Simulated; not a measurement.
**Manganese, omega (AlB2-type) under PBE: from relaxation to bulk modulus**

What does PBE give for manganese in the omega (AlB2-type) structure? We relax it, solve it on a dense k-mesh, then scale the cell to 7 volumes from 88 to 112 % of the relaxed one and try a fit of the equation of state. The start is ferromagnetic. The k-meshes are 9×9×13 for the relaxation; 12×12×17 for the dense run; 11×11×14 for the volumes.

Computed with an electronic-structure code (DFT PBE, plane waves (420 eV) with PAW, scalar-relativistic, unless a step says otherwise).

### 1 Starting point

The structure is hexagonal, space group P6/mmm (No. 191). The conventional cell has a = 4.049 Å, b = 4.049 Å, c = 2.482 Å, α = 90.00°, β = 90.00°, γ = 120.00°. Mn (site symmetry 6/mmm) is surrounded by 14 Mn at 2.48 to 2.65 Å. Mn (site symmetry -6m2) has 11 Mn at 2.34 to 2.65 Å as nearest neighbours.

Coordinates:

```
CELL_PARAMETERS angstrom
4.04933 0.00000 0.00000
-2.02467 3.50682 0.00000
0.00000 0.00000 2.48224
ATOMIC_POSITIONS crystal
Mn 0.00000 0.00000 0.00000
Mn 0.33333 0.66667 0.50000
Mn 0.66667 0.33333 0.50000
```

The atoms start with moments of +3 ×3 μB.

### 2 Geometry optimisation

input.yaml

```yaml
crystal:
  lattice:
    - [4.0493320461, 0.0, 0.0]
    - [-2.024666023, 3.5068244202, 0.0]
    - [0.0, 0.0, 2.4822405442]
  atoms:
    - { symbol: Mn, position: [0.0, 0.0, 0.0], spin: 3.0 }
    - { symbol: Mn, position: [0.3333333333, 0.6666666667, 0.5], spin: 3.0 }
    - { symbol: Mn, position: [0.6666666667, 0.3333333333, 0.5], spin: 3.0 }
hamiltonian:
  xc: pbe
  pseudopotentials:
    kind: paw
    paw:
      Mn: "pseudopotentials/Mn.paw"
basis:
  ecutwfc: 420
  fft_grid_basis: typed
kpoints:
  mp_grid: { grid: [9, 9, 13], shift: [0, 0, 0] }
magnetization:
  spin_polarized: true
scf:
  occupations: { method: fermi_dirac, width: 0.05 }
relax:
  max_steps: 60
  f_tol: 0.01
  cell: {}
```

Run with:

```console
$ dft run input.yaml --threads 1 --pin off --max-ram 3584MiB --backend cpu --events-out ev --progress --plain --runs-dir out
```

What it wrote:

```text
Engine: dft, x86_64-unknown-linux-gnu
Pseudopotentials: kind: paw
Pseudopotential: Mn, paw, valence charge 15, recommended cutoff 420 eV (normal), <dir>
Functional definition: PBE
  parameter kappa = 0.804
  parameter beta = 0.06672455060314922
  exchange = pbe_x(kappa = kappa, mu = beta*pi^2/3)
  correlation = pbe_c(beta = beta)
Crystal: 3 atoms, lattice volume = 35.249 Å³
Basis set: ecut = 420 eV, 681 PW (Γ), exchange–correlation on 60×60×36 points (8 copies of the dense FFT grid, shifted against one another)
Bands: 33, of which v1, the nominal top of the filled ones, is band 23 counted from 1 (22 counted from 0)
Symmetry: 24 space group operations
Space group: P6/mmm (ITA 191), of the structure as read, at distance tolerance 3.3e-5 Å
Magnetic group: BNS 191.233 (UNI 1463), of the structure as read, at distance tolerance 3.3e-5 Å
k-points: 84 of 1053
Non-local potential: Mn, projectors of the file, l = 0: 3, l = 1: 2, l = 2: 3, l = 3: 1
PAW form: soft (Blöchl's): semilocal exchange-correlation on the pseudo side does not see the compensation charge
PAW one-centre angular grid: Mn, 590 points (default); XC on 64 Gauss nodes
Initial density: superposition of atomic densities (chi_scale 0.1, normalization cell)
Starting moments: Σ|m| = 9 μB on 3 of 3 sites
Initial wavefunctions: pseudopotential atomic-orbital guess
Functional: x = pbe(κ = 0.804, μ = 0.2195149727645171), c = pbe(β = 0.06672455060314922)
SCF iter   1: F=—  HF=-11694.298031 eV  |F-HF|=—  |Δ(HF+E_count)|=         —  Δρ=1.03e-1 (↑1.03e-1 ↓3.77e-2)  dr2=3.78e0  dr2_m=8.05e-1  M=7.125 μB ∫|m|=7.160 μB  β_m=0.30  ethr=3.10e-3  ⟨swp⟩=4.3  Hψ=17968  notcnv=0  defer=4
Mixer restart at iter 1: flushing history
preconditioner: auto → none  [metal: Δε(μ)=0.004 eV  Ē_g=7.518 eV  σ=0.050 eV  W_gap=0.02  n_scr=8 (ndim 8)  ℏωp=28.7 eV  f_vac=0.000  D(μ)=5.00/eV (n_scr^D=70)  sad-step TF]
SCF iter   2: F=—  HF=-11693.029962 eV  |F-HF|=—  |Δ(HF+E_count)|=    1.27e0  Δρ=4.63e-2 (↑4.63e-2 ↓2.42e-2)  dr2=5.80e-1  dr2_m=2.89e-1  M=7.166 μB ∫|m|=7.215 μB  β_m=0.41  ethr=3.10e-3  ⟨swp⟩=3.0  Hψ=10260  notcnv=0  defer=353
SCF iter   3: F=—  HF=-11693.964585 eV  |F-HF|=—  |Δ(HF+E_count)|=   9.35e-1  Δρ=2.34e-2 (↑1.72e-2 ↓2.34e-2)  dr2=2.17e-2  dr2_m=1.20e-1  M=6.924 μB ∫|m|=6.992 μB  β_m=0.70  ethr=1.29e-3  ⟨swp⟩=2.1  Hψ=7854  notcnv=0  defer=353
SCF iter   4: F=—  HF=-11699.301366 eV  |F-HF|=—  |Δ(HF+E_count)|=         —  Δρ=2.59e-1 (↑2.59e-1 ↓2.16e-1)  dr2=5.33e-1  dr2_m=1.82e1  M=0.568 μB ∫|m|=0.732 μB  β_m=1.00  ethr=4.82e-5  ⟨swp⟩=3.0  Hψ=12111  notcnv=0  defer=360
Mixer restart at iter 4: flushing history
SCF iter   5: F=—  HF=-11697.513422 eV  |F-HF|=—  |Δ(HF+E_count)|=    1.79e0  Δρ=9.96e-2 (↑9.29e-2 ↓9.96e-2)  dr2=4.42e0  dr2_m=1.48e0  M=0.654 μB ∫|m|=1.661 μB  β_m=0.70  ethr=1.11e-4  ⟨swp⟩=4.1  Hψ=15359  notcnv=0  defer=349
SCF iter   6: F=—  HF=-11699.302991 eV  |F-HF|=—  |Δ(HF+E_count)|=    1.79e0  Δρ=1.15e-1 (↑1.15e-1 ↓9.08e-2)  dr2=9.01e0  dr2_m=3.03e-1  M=0.283 μB ∫|m|=0.651 μB  β_m=0.45  ethr=1.11e-4  ⟨swp⟩=4.1  Hψ=18036  notcnv=0  defer=314
SCF iter   7: F=—  HF=-11696.060368 eV  |F-HF|=—  |Δ(HF+E_count)|=    3.24e0  Δρ=1.53e-2 (↑1.53e-2 ↓1.06e-2)  dr2=5.19e-2  dr2_m=3.72e-2  M=0.428 μB ∫|m|=1.175 μB  β_m=0.64  ethr=1.11e-4  ⟨swp⟩=4.5  Hψ=16930  notcnv=0  defer=499
SCF iter   8: F=—  HF=-11696.095521 eV  |F-HF|=—  |Δ(HF+E_count)|=   3.52e-2  Δρ=3.68e-2 (↑3.68e-2 ↓5.05e-3)  dr2=4.32e-1  dr2_m=1.30e-1  M=0.456 μB ∫|m|=1.663 μB  β_m=0.43  ethr=1.11e-4  ⟨swp⟩=3.3  Hψ=12902  notcnv=0  defer=420  recentre
SCF iter   9: F=—  HF=-11696.055330 eV  |F-HF|=—  |Δ(HF+E_count)|=   4.02e-2  Δρ=1.59e-2 (↑1.21e-2 ↓1.59e-2)  dr2=7.69e-3  dr2_m=6.24e-2  M=0.426 μB ∫|m|=1.725 μB  β_m=0.33  ethr=1.11e-4  ⟨swp⟩=3.0  Hψ=11815  notcnv=0  defer=414
SCF iter  10: F=—  HF=-11696.057413 eV  |F-HF|=—  |Δ(HF+E_count)|=   2.08e-3  Δρ=1.29e-2 (↑1.23e-2 ↓1.29e-2)  dr2=2.18e-3  dr2_m=5.03e-2  M=0.418 μB ∫|m|=1.982 μB  β_m=0.67  ethr=1.71e-5  ⟨swp⟩=1.8  Hψ=8096  notcnv=0  defer=405
SCF iter  11: F=—  HF=-11696.056797 eV  |F-HF|=—  |Δ(HF+E_count)|=   6.16e-4  Δρ=9.10e-3 (↑7.78e-3 ↓9.10e-3)  dr2=1.19e-3  dr2_m=2.29e-2  M=0.436 μB ∫|m|=2.224 μB  β_m=0.38  ethr=4.84e-6  ⟨swp⟩=2.2  Hψ=10027  notcnv=0  defer=413
SCF iter  12: F=—  HF=-11696.057827 eV  |F-HF|=—  |Δ(HF+E_count)|=   1.03e-3  Δρ=6.45e-3 (↑6.19e-3 ↓6.45e-3)  dr2=9.18e-4  dr2_m=1.26e-2  M=0.454 μB ∫|m|=2.413 μB  β_m=0.60  ethr=2.64e-6  ⟨swp⟩=2.0  Hψ=8756  notcnv=0  defer=413
SCF iter  13: F=—  HF=-11696.057423 eV  |F-HF|=—  |Δ(HF+E_count)|=   4.04e-4  Δρ=5.11e-4 (↑4.25e-4 ↓5.11e-4)  dr2=1.96e-4  dr2_m=2.58e-5  M=0.472 μB ∫|m|=2.682 μB  β_m=0.83  ethr=2.04e-6  ⟨swp⟩=2.1  Hψ=10426  notcnv=0  defer=413
SCF iter  14: F=—  HF=-11696.057482 eV  |F-HF|=—  |Δ(HF+E_count)|=   5.91e-5  Δρ=5.63e-4 (↑3.99e-4 ↓5.63e-4)  dr2=1.18e-5  dr2_m=7.36e-5  M=0.475 μB ∫|m|=2.686 μB  β_m=0.87  ethr=4.36e-7  ⟨swp⟩=1.8  Hψ=6559  notcnv=0  defer=413
SCF iter  15: F=—  HF=-11696.057496 eV  |F-HF|=—  |Δ(HF+E_count)|=   1.42e-5  Δρ=4.50e-5 (↑2.12e-5 ↓4.50e-5)  dr2=3.69e-7  dr2_m=2.70e-7  M=0.478 μB ∫|m|=2.718 μB  β_m=0.94  ethr=2.62e-8  ⟨swp⟩=2.0  Hψ=9119  notcnv=0  defer=413
SCF iter  16: F=—  HF=-11696.057496 eV  |F-HF|=—  |Δ(HF+E_count)|=   3.68e-7  Δρ=2.61e-5 (↑2.17e-5 ↓2.61e-5)  dr2=6.28e-7  dr2_m=3.55e-8  M=0.478 μB ∫|m|=2.717 μB  β_m=0.89  ethr=8.20e-10  ⟨swp⟩=2.2  Hψ=9317  notcnv=0  defer=413
SCF iter  17: F=—  HF=-11696.057496 eV  |F-HF|=—  |Δ(HF+E_count)|=   9.70e-9  Δρ=1.74e-5 (↑1.74e-5 ↓1.74e-5)  dr2=2.24e-9  dr2_m=9.72e-8  M=0.478 μB ∫|m|=2.719 μB  β_m=0.92  ethr=8.20e-10  ⟨swp⟩=1.9  Hψ=7893  notcnv=0  defer=413
SCF iter  18: F=-11696.057496 eV  HF=-11696.057496 eV  |F-HF|=9.90e-9  |Δ(HF+E_count)|=   4.42e-9  Δρ=2.79e-6 (↑2.79e-6 ↓2.68e-6)  dr2=1.09e-8  dr2_m=1.99e-10  M=0.478 μB ∫|m|=2.719 μB  ethr=4.99e-12  ⟨swp⟩=1.8  Hψ=16749  notcnv=0
WARN: the starting moments were not kept: 2 of 3 ended reversed and 1 kept their direction, counting a site from 0.1 μB. The largest reversed, site 2 (counted from 0, in the order of the report's site_moments_mub), started with +3.0 μB and closes at -5.2e-1 μB in its sphere. The net magnetisation is 4.7e-1 μB in size, at most 0.1 of the 9 μB that the starting moments add up to as vectors. The SCF closed on another magnetic arrangement than the starting moments describe; that does not show which of the two is lower. To try another start: change the starting moments (crystal.atoms[].spin, magnetization.per_species, magnetization.initial_magnetization, or on a non-collinear deck that types none of these the spinor_matrix: blocks that start its atoms; where the total moment is fixed, keep their sum and leave initial_magnetization as it is; typed ones take the place of any that the run laid by itself, positive ones on a crystal's lanthanoids without a Hubbard term where scf.initial_density.shell_occupations: [] is typed); see also scf.mixing.spin_hold.
SCF 1 converged in 18 iterations: F = -11696.057496 eV  dr2 = 1.09e-8
relax step   1: F+E_penalty+E_count = -11696.05749626 eV  Δ(F+E_penalty+E_count) = +0.000e0 eV  max|allowed force component| = 2.220e-16 eV/Å  Δτ_max = 0.0000 Å  P = -14.827 GPa  Ω = 35.249 Å³  (18 SCF iters, dr2 threshold 1.00e-7 eV, accepted)
[... 21 lines left out ...]
relax step   2: F+E_penalty+E_count = -11696.19236749 eV  Δ(F+E_penalty+E_count) = -1.349e-1 eV  max|allowed force component| = 3.331e-16 eV/Å  Δτ_max = 0.0000 Å  P = -8.177 GPa  Ω = 33.516 Å³  energy of the carried Pulay correction = +5.145e-4 eV  (12 SCF iters, dr2 threshold 3.00e-7 eV, accepted)
[... 18 lines left out ...]
relax step   3: F+E_penalty+E_count = -11696.20176877 eV  Δ(F+E_penalty+E_count) = -9.401e-3 eV  max|allowed force component| = 6.168e-17 eV/Å  Δτ_max = 0.0000 Å  P = +9.313 GPa  Ω = 31.362 Å³  energy of the carried Pulay correction = +1.198e-3 eV  (12 SCF iters, dr2 threshold 3.00e-7 eV, accepted)
[... 24 lines left out ...]
relax step   4: F+E_penalty+E_count = -11696.23344233 eV  Δ(F+E_penalty+E_count) = -3.167e-2 eV  max|allowed force component| = 3.701e-16 eV/Å  Δτ_max = 0.0000 Å  P = +0.383 GPa  Ω = 32.310 Å³  energy of the carried Pulay correction = +8.939e-4 eV  (17 SCF iters, dr2 threshold 3.00e-7 eV, accepted)
[... 17 lines left out ...]
relax step   5: F+E_penalty+E_count = -11696.23406686 eV  Δ(F+E_penalty+E_count) = -6.245e-4 eV  max|allowed force component| = 2.467e-17 eV/Å  Δτ_max = 0.0000 Å  P = -0.014 GPa  Ω = 32.349 Å³  energy of the carried Pulay correction = +8.805e-4 eV  (11 SCF iters, dr2 threshold 3.00e-7 eV, accepted)
[... 14 lines left out ...]
relax step   6: F+E_penalty+E_count = -11696.23408789 eV  Δ(F+E_penalty+E_count) = -2.102e-5 eV  max|allowed force component| = 2.961e-16 eV/Å  Δτ_max = 0.0000 Å  P = -0.003 GPa  Ω = 32.346 Å³  energy of the carried Pulay correction = +8.811e-4 eV  (9 SCF iters, dr2 threshold 1.29e-7 eV, accepted)
[... 22 lines left out ...]
relax step   7: F+E_penalty+E_count = -11696.23323626 eV  Δ(F+E_penalty+E_count) = +8.516e-4 eV  max|allowed force component| = 2.220e-16 eV/Å  Δτ_max = 0.0000 Å  P = +0.007 GPa  Ω = 32.346 Å³  stress off target by 8.60e-3 GPa  SCF on the basis re-selected at this cell (its energy is not comparable with the rows above)  (16 SCF iters)
basis re-selected at this cell: Δ(F+E_penalty+E_count) = +8.516e-4 eV, ΔP = +0.010 GPa vs the last step (what re-selecting the basis moved, of the pressure what is left beyond the Pulay correction that the steps carried, after the strain that the cell walked since its last selection, with what the two solves' SCF thresholds leave and, on support functions, any second-order correction that the steps lacked; it is no measure of the basis error at this ecutwfc). The dense FFT grid was sized anew with the basis: this SCF ran on 27×27×18 points, the steps before it on 30×30×18, so part of this shift can come from that change (see relax.cell in the input reference). This SCF's stress stands 8.60e-3 GPa from its target on what of the cell is left free (relax.cell.stress_tol is 5.00e-2 GPa) and its largest allowed force component is 2.22e-16 eV/Å (relax.f_tol is 1.00e-2 eV/Å): within both
SCF converged after 16 iterations
Magnetization: -0.0000 μB (22.5000 up, 22.5000 down)
Absolute magnetization: 0.0000 μB (∫|ρ↑−ρ↓|, with the PAW one-centre terms)
Spin contamination: 0.0000 ħ² per cell (⟨S²⟩ above its minimum at these occupations)
Per-site moments (μB) at R_I (Å): [(-1.8122435909348914e-6, 1.0118274595645904), (3.9197533164638365e-7, 0.9293201298648301), (3.9197533154952236e-7, 0.9293201298648301)]
Free energy (F): -11696.233236 eV
Harris-Foulkes:  -11696.233236 eV  (|F-HF|=3.09e-11)
Internal energy: -11696.202323 eV  (E = F + TS)
E sigma→0 (E₀):  -11696.217779 eV
Entropy (-TS):   -0.030914 eV (-10.305 meV/atom)
Fermi energy:    20.165958 eV
--- Per-component energies (eV) ---
  E_band       = -474.982822
  E_kinetic    = 926.880279
  E_local      = -4723.845069  (includes V_loc(G=0)·N_el)
  E_nonlocal   = 710.033219
  E_hartree    = 1968.576587
  E_xc         = -347.523084
  E_vxc        = -445.394215  (∫ρ·V_xc dr)
  E_paw        = -3889.621959  (= ΣΔE_a)
  E_vpaw       = -879.810138  (= ΣTr[D̂ρ^β])
  E_aug_tail   = -0.000026  (compensation charges beyond the density's cutoff)
  E_ewald      = -6340.702269
  E_smearing   = -0.030914  (= −TS)
  E_closure    = 0.000000  (closes the sum)
  Σ components = -11696.233236   (vs F -11696.233236, Δ=0.00e0)
--- Forces (eV/Å), atoms counted from 1 ---
  atom   1  Mn     0.00000000     0.00000000     0.00000000
  atom   2  Mn    -0.00000000     0.00000000    -0.00000000
  atom   3  Mn     0.00000000    -0.00000000     0.00000000
  max |Σ_I F_I| component: 3.70e-17 eV/Å
--- Stress (GPa, compression-positive) ---
        0.008598       0.000000       0.000000
        0.000000       0.008598       0.000000
        0.000000       0.000000       0.004391
  P = ⅓ Tr σ = 0.0072 GPa (0.072 kbar)
--- Relaxed structure (6 steps of the walk, 6 accepted, 1 SCFs on fresh bases) ---
  F+E_penalty+E_count = -11696.23323626 eV   max|allowed force component| = 2.220e-16 eV/Å   (the final SCF, on the basis selected at the relaxed cell)
  cell:  # Å, volume = 32.3457 Å³
    - [3.9021325610239823, -2.781823398139929e-11, 0.0]
    - [-1.9510662804879004, 3.3793459267951094, 0.0]
    - [0.0, 0.0, 2.452915053489916]
  atoms:
    - { symbol: Mn, position: [-5.009150711705551e-35, 1.3234070569981023e-34, 0.0] }
    - { symbol: Mn, position: [0.33333333333333337, 0.6666666666666666, 0.5000000000000001] }
    - { symbol: Mn, position: [0.6666666666666666, 0.3333333333333333, 0.5000000000000001] }
```

It took 3.1 min on 1 thread of Intel Xeon Platinum 8259CL at 2.50GHz (Skylake/Cascade Lake), shared host; peak memory 0.56 GiB.

Step by step:

```csv
step,energy change (meV/atom),largest force (eV/Å),pressure (GPa),volume (Å³/atom)
1,0.00,0.0000,-14.83,11.750
2,-44.96,0.0000,-8.18,11.172
3,-48.09,0.0000,9.31,10.454
4,-58.65,0.0000,0.38,10.770
5,-58.86,0.0000,-0.01,10.783
6,-58.86,0.0000,0.00,10.782
7,-58.58,0.0000,0.01,10.782
```

Steps that repeat a cell are solved on a basis chosen anew, so their changes of energy are no gain of the relaxation.

The cell of the run, before and after:

|  | before | after | change |
| --- | --- | --- | --- |
| a (Å) | 4.049 | 3.902 | -3.6 % |
| b (Å) | 4.049 | 3.902 | -3.6 % |
| c (Å) | 2.482 | 2.453 | -1.2 % |
| volume (Å³/atom) | 11.750 | 10.782 | -8.2 % |
| shortest distance (Å) | 2.338 | 2.253 | -3.6 % |
| space group (spins left aside) | P6/mmm | P6/mmm | same |

### 3 Single point on a dense mesh

input.yaml

```yaml
crystal:
  lattice:
    - [3.902132561, 0.0, 0.0]
    - [-1.9510662805, 3.3793459268, 0.0]
    - [0.0, 0.0, 2.4529150535]
  atoms:
    - { symbol: Mn, position: [1.0, 0.0, 0.0], spin: 3.0 }
    - { symbol: Mn, position: [0.3333333333, 0.6666666667, 0.5], spin: 3.0 }
    - { symbol: Mn, position: [0.6666666667, 0.3333333333, 0.5], spin: 3.0 }
hamiltonian:
  xc: pbe
  pseudopotentials:
    kind: paw
    paw:
      Mn: "pseudopotentials/Mn.paw"
basis:
  ecutwfc: 420
  fft_grid_basis: typed
kpoints:
  mp_grid: { grid: [12, 12, 17], shift: [0, 0, 0] }
magnetization:
  spin_polarized: true
scf:
  occupations: { method: fermi_dirac, width: 0.05 }
```

Run with:

```console
$ dft run input.yaml --threads 1 --pin off --max-ram 3584MiB --backend cpu --events-out ev --progress --plain --runs-dir out
```

What it wrote, cut to the lines that bear on the results:

```text
[...]
[... 3 set-up lines as earlier in the session ...]
[...]
Crystal: 3 atoms, lattice volume = 32.346 Å³
Basis set: ecut = 420 eV, 633 PW (Γ)
Bands: 33, of which v1, the nominal top of the filled ones, is band 23 counted from 1 (22 counted from 0)
[... 1 set-up line as earlier in the session ...]
Space group: P6/mmm (ITA 191), of the structure as read, at distance tolerance 3.2e-5 Å
Magnetic group: BNS 191.233 (UNI 1463), of the structure as read, at distance tolerance 3.2e-5 Å
k-points: 171 of 2448
[...]
Starting moments: Σ|m| = 9 μB on 3 of 3 sites
[...]
SCF iter   1: F=—  HF=-11701.261519 eV  |F-HF|=—  |Δ(HF+E_count)|=         —  Δρ=3.77e-1 (↑3.77e-1 ↓2.11e-1)  dr2=8.27e0  dr2_m=2.50e1  M=0.705 μB ∫|m|=0.774 μB  β_m=0.30  ethr=3.10e-3  ⟨swp⟩=4.6  Hψ=36778  notcnv=0  defer=1
[...]
SCF iter  17: F=-11696.237886 eV  HF=-11696.237886 eV  |F-HF|=1.93e-10  |Δ(HF+E_count)|=  1.64e-10  Δρ=3.81e-7 (↑3.61e-7 ↓3.81e-7)  dr2=2.11e-10  dr2_m=2.42e-13  M=-0.000 μB ∫|m|=0.000 μB  ethr=1.00e-12  ⟨swp⟩=1.2  Hψ=25444  notcnv=0
[...]
WARN: the starting moments were not kept: the SCF closed with an absolute magnetisation of 2.6e-6 μB, where they sum to 9 μB in size (3 sites). That is at most 0.1 of that sum. Measured as dr2_m measures the in/out step, that magnetisation stands 3.8e-12 eV from none, at or under the [...]
SCF converged after 17 iterations
Magnetization: -0.0000 μB (22.5000 up, 22.5000 down)
Absolute magnetization: 0.0000 μB (∫|ρ↑−ρ↓|, with the PAW one-centre terms)
Spin contamination: 0.0000 ħ² per cell (⟨S²⟩ above its minimum at these occupations)
Per-site moments (μB) at R_I (Å): [(-1.4615990234591076e-6, 1.0118274595687502), (4.120155980324498e-7, 0.9293201298645591), (4.1201559828279505e-7, 0.9293201298645591)]
Free energy (F): -11696.237886 eV
[...]
E sigma→0 (E₀):  -11696.224135 eV
Entropy (-TS):   -0.027504 eV (-9.168 meV/atom)
Fermi energy:    20.165728 eV
[...]
```

Run time: 65 s. Hardware: 1 thread of Intel Xeon Platinum 8259CL at 2.50GHz (Skylake/Cascade Lake), shared host; peak memory 0.66 GiB.

### 4 The cell scaled to 88 % of its volume

input.yaml: that of step 3 with these lines changed.

```diff
@@ -2,5 +2,5 @@
   lattice:
-    - [3.902132561, 0.0, 0.0]
-    - [-1.9510662805, 3.3793459268, 0.0]
-    - [0.0, 0.0, 2.4529150535]
+    - [3.7393510876, 0.0, 0.0]
+    - [-1.8696755438, 3.2383730355, 0.0]
+    - [0.0, 0.0, 2.350589179]
   atoms:
@@ -19,3 +19,3 @@
 kpoints:
-  mp_grid: { grid: [12, 12, 17], shift: [0, 0, 0] }
+  mp_grid: { grid: [11, 11, 14], shift: [0, 0, 0] }
 magnetization:
@@ -24 +24,4 @@
   occupations: { method: fermi_dirac, width: 0.05 }
+  lower_state_search: "off"
+output:
+  stress: true
```

Run with:

```console
$ dft run input.yaml --threads 1 --pin off --max-ram 3584MiB --backend cpu --events-out ev --progress --plain --runs-dir out
```

What it wrote, cut to the lines that bear on the results:

```text
[...]
[... 3 set-up lines as earlier in the session ...]
[...]
Crystal: 3 atoms, lattice volume = 28.464 Å³
Basis set: ecut = 420 eV, 559 PW (Γ)
Bands: 33, of which v1, the nominal top of the filled ones, is band 23 counted from 1 (22 counted from 0)
[... 1 set-up line as earlier in the session ...]
Space group: P6/mmm (ITA 191), of the structure as read, at distance tolerance 3.1e-5 Å
Magnetic group: BNS 191.233 (UNI 1463), of the structure as read, at distance tolerance 3.1e-5 Å
k-points: 128 of 1694
[...]
Starting moments: Σ|m| = 9 μB on 3 of 3 sites
[...]
SCF iter   1: F=—  HF=-11693.573807 eV  |F-HF|=—  |Δ(HF+E_count)|=         —  Δρ=2.03e-1 (↑2.03e-1 ↓1.17e-1)  dr2=2.87e0  dr2_m=6.27e0  M=4.554 μB ∫|m|=4.569 μB  β_m=0.30  ethr=3.10e-3  ⟨swp⟩=4.8  Hψ=27871  notcnv=0  defer=15
[...]
WARN: the starting moments were not kept: the SCF closed with an absolute magnetisation of 8.3e-6 μB, where they sum to 9 μB in size (3 sites). That is at most 0.1 of that sum. Measured as dr2_m measures the in/out step, that magnetisation stands 3.9e-11 eV from none, at or under the [...]
SCF converged after 20 iterations
Magnetization: -0.0000 μB (22.5000 up, 22.5000 down)
Absolute magnetization: 0.0000 μB (∫|ρ↑−ρ↓|, with the PAW one-centre terms)
Spin contamination: 0.0000 ħ² per cell (⟨S²⟩ above its minimum at these occupations)
Per-site moments (μB) at R_I (Å): [(-4.610689575861856e-6, 0.9696180363375), (1.4062740414996888e-6, 0.8905525847667033), (1.4062740411779919e-6, 0.8905525847667033)]
Free energy (F): -11695.741486 eV
[...]
E sigma→0 (E₀):  -11695.730070 eV
Entropy (-TS):   -0.022833 eV (-7.611 meV/atom)
Fermi energy:    23.399392 eV
[...]
--- Stress (GPa, compression-positive) ---
       47.485055       0.000000       0.000000
        0.000000      47.485055       0.000000
        0.000000       0.000000      43.993035
  P = ⅓ Tr σ = 46.3210 GPa (463.210 kbar)
```

It took 36 s on 1 thread of Intel Xeon Platinum 8259CL at 2.50GHz (Skylake/Cascade Lake), shared host; peak memory 0.54 GiB.

[end of part 1 of 2]
